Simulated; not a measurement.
# MgZn3O4: from a guess to a relaxed structure, part 2 of 2

Aim: relax a trial structure of MgZn3O4 and see where it ends.

DFT PBE, scalar-relativistic, plane waves, PAW. The steps go on from the part before.

## 4. Relaxation on the finer mesh

The end of the coarse run is made exact in the group found at a tolerance of 0.06 Å and reduced to its primitive cell.

Contents of input.yaml:

```yaml
crystal:
  lattice:
    - [3.0460878601, -4.3099421097, 0.0]
    - [3.0460878601, 4.3099421097, 0.0]
    - [0.0, 0.0, 3.0540273241]
  atoms:
    - { symbol: Mg, position: [0.0, 0.0, 0.5] }
    - { symbol: Zn, position: [0.0, 0.5, 0.0] }
    - { symbol: Zn, position: [0.5, 0.0, 0.0] }
    - { symbol: Zn, position: [0.5, 0.5, 0.5] }
    - { symbol: O, position: [0.7549716153, 0.7549716153, 0.0] }
    - { symbol: O, position: [0.7520046312, 0.2479953688, 0.5] }
    - { symbol: O, position: [0.2450283847, 0.2450283847, 0.0] }
    - { symbol: O, position: [0.2479953688, 0.7520046312, 0.5] }
basis:
  ecutwfc: 420
kpoints:
  mp_grid: { grid: [6, 6, 10] }
hamiltonian:
  xc: pbe
scf:
  occupations: { method: gaussian, width: 0.02 }
output:
  forces: true
  stress: true
  eigenvalues: true
  write_density: true
  write_potential: true
  elf: true
  volumetric_format: npy
relax:
  adjacent_minimum: "off"
  f_tol: 0.01
  max_steps: 80
  cell: { stress_tol: 0.05 }
```

Launch:

```sh
dft run input.yaml --threads 1 --pin off --max-ram 2560MiB --backend cpu --events-out ev --progress --plain --runs-dir out
```

Output (excerpt; [...] marks lines left out):

```text
Warning: RAYON_NUM_THREADS=1 ignored (pool sized by the plan → 1); use --threads N
[...]
Pseudopotentials: kind: paw
Pseudopotential: Mg, paw, valence charge 10, recommended cutoff 420 eV (normal), Mg.paw
Pseudopotential: Zn, paw, valence charge 12, recommended cutoff 420 eV (normal), Zn.paw
Pseudopotential: O, paw, valence charge 6, recommended cutoff 420 eV (normal), O.paw
Functional definition: PBE
[...]
Crystal: 8 atoms, lattice volume = 80.189 Å³
Basis set: ecut = 420 eV, 1563 PW (Γ), exchange–correlation on 72×72×48 points (8 copies of the dense FFT grid, shifted against one another)
Bands: 43, of which v1, the nominal top of the filled ones, is band 35 counted from 1 (34 counted from 0)
Symmetry: 8 space group operations
Space group: Cmmm (ITA 65), of the structure as read, at distance tolerance 4.3e-5 Å
k-points: 78 of 360
[...]
        0.027787       0.000000       0.000000
        0.000000      -0.039431       0.000000
        0.000000       0.000000      -0.018796
  P = ⅓ Tr σ = -0.0101 GPa (-0.101 kbar)
--- Band table (eV; the first three rows and the last of 78) ---
[...]
--- Relaxed structure (1 steps of the walk, 1 accepted, 1 SCFs on fresh bases) ---
  F+E_penalty+E_count = -14153.78478654 eV   max|allowed force component| = 2.936e-3 eV/Å   (the final SCF, on the basis selected at the relaxed cell)
  cell:  # Å, volume = 80.1894 Å³
    - [3.0460878601, -4.3099421097, 0.0]
    - [3.0460878601, 4.3099421097, 0.0]
    - [0.0, 0.0, 3.0540273241]
  atoms:
    - { symbol: Mg, position: [0.0, 0.0, 0.5] }
    - { symbol: Zn, position: [0.0, 0.5, 0.0] }
    - { symbol: Zn, position: [0.5, 0.0, 0.0] }
    - { symbol: Zn, position: [0.5, 0.5, 0.5] }
    - { symbol: O, position: [0.7549716153000001, 0.7549716153000001, 0.0] }
    - { symbol: O, position: [0.7520046312000002, 0.24799536880000006, 0.5] }
    - { symbol: O, position: [0.2450283847, 0.2450283847, 0.0] }
    - { symbol: O, position: [0.24799536880000006, 0.7520046312000002, 0.5] }
```

Run time: 85 s. Hardware: 1 thread of Intel Xeon at 2.50GHz (Skylake/Cascade Lake), shared host; peak memory 0.52 GiB.

Step by step:

| step | E - E(step 1) (eV/cell) | largest force component (eV/Å) | pressure (GPa) | volume (Å³) |
| --- | --- | --- | --- | --- |
| 1 | 0.0000 | 0.0029 | -0.01 | 80.19 |
| 2 | 0.0000 | 0.0029 | -0.01 | 80.19 |

Step 1 is the start. Step 2 repeats the geometry before it on a plane-wave basis chosen anew for that cell, so its energy need not be comparable with the rows above.

Lengths and angles in the start's conventional setting:

|  | before | after | change |
| --- | --- | --- | --- |
| a (Å) | 6.092 | 6.092 | 0.0 % |
| b (Å) | 8.620 | 8.620 | 0.0 % |
| c (Å) | 3.054 | 3.054 | 0.0 % |
| volume (Å³/atom) | 10.02 | 10.02 | 0.0 % |
| shortest distance (Å) | 2.135 | 2.135 | 0.0 % |
| space group (0.01 Å) | Cmmm | Cmmm | same |

The run keeps the 8 symmetry operations of the start, so it could not have lowered the symmetry.

The maps below are laid out on this run's own conventional cell (a, b, c = 6.092, 8.620, 3.054 Å).

Density in a lattice plane of the grid's cell (edges 6.09 and 8.62 Å, at 0.500 of the third edge), which holds Mg and Zn and O.

Ten even steps from ' ' (0.07 e/Å³) to '@' (41.78 e/Å³):
```
..              ..              
                                
                                
..                              
....          ......          ..
                ..              
                                
                                
..              ..              
@@::          ::##::          ::
..              ..              
                                
                                
                ..              
....          ......          ..
..                              
                                
                                
..              ..              
##::          ::@@::          ::
```
Columns run along the first of these edges and rows up along the second, over one cell in 16 and 20 even steps from the bottom left corner. Atoms in the plane (fractional): Mg at (0.00, 0.00), Mg at (0.50, 0.50), Zn at (0.00, 0.50), Zn at (0.50, 0.00), O at (0.00, 0.25), O at (0.50, 0.75), O at (0.00, 0.75), O at (0.50, 0.25).

ELF in the same plane.

Ten even steps from ' ' (0.00) to '@' (0.82):
```
====      ....      ....      ==
..          ..........          
@@%%==..    --++**++--    ..==%%
@@@@%%::  ::##@@@@@@##::  ::%%@@
::%%@@--  --@@%%::%%@@--  --@@%%
@@@@##::  ::%%@@@@@@%%::  ::##@@
**++--    ..==%%@@%%==..    --++
......          ..          ....
    ....      ======      ....  
    ......  ..==::==..  ......  
    ....      ======      ....  
......          ..          ....
**++--    ..==%%@@%%==..    --++
@@@@##::  ::%%@@@@@@%%::  ::##@@
::%%@@--  --@@%%::%%@@--  --@@%%
@@@@%%::  ::##@@@@@@##::  ::%%@@
@@%%==..    --++**++--    ..==%%
..          ..........          
====      ....      ....      ==
::==..  ......      ......  ..==
```
Columns run along the first of these edges and rows up along the second, over one cell in 16 and 20 even steps from the bottom left corner. Atoms in the plane (fractional): Mg at (0.00, 0.00), Mg at (0.50, 0.50), Zn at (0.00, 0.50), Zn at (0.50, 0.00), O at (0.00, 0.25), O at (0.50, 0.75), O at (0.00, 0.75), O at (0.50, 0.25).

Both are smooth fields of the valence electrons: close to the nuclei they are not physical.

Outside the cores ELF peaks at 0.84 in the shell around O, 0.6 Å from O.

## 5. Outcome

The summary covers parts 1 to 2. Changes of volume or cell count from the first structure of part 1.

| quantity | value |
| --- | --- |
| symmetry at the end (tolerance 0.02 Å) | space group Cmmm (No. 65) |
| conventional cell | a = 6.092 Å, b = 8.620 Å, c = 3.054 Å, α = 90.00°, β = 90.00°, γ = 90.00° |
| volume | 10.02 Å³/atom |
| energy over the elements (uncorrected; H, N, O, F and Cl as molecules) | -1.63 eV/atom |
| gap on the mesh | 1.19 eV |

**Reading.** The space group Cmmm (No. 65) is kept, and the volume per atom shrinks by 17.5 % from the first guess. It lies below the elements, which doesn't yet make it stable: competing phases were not computed in this session. No finished test with a distortion of lower symmetry is shown, so the end may be a saddle point.
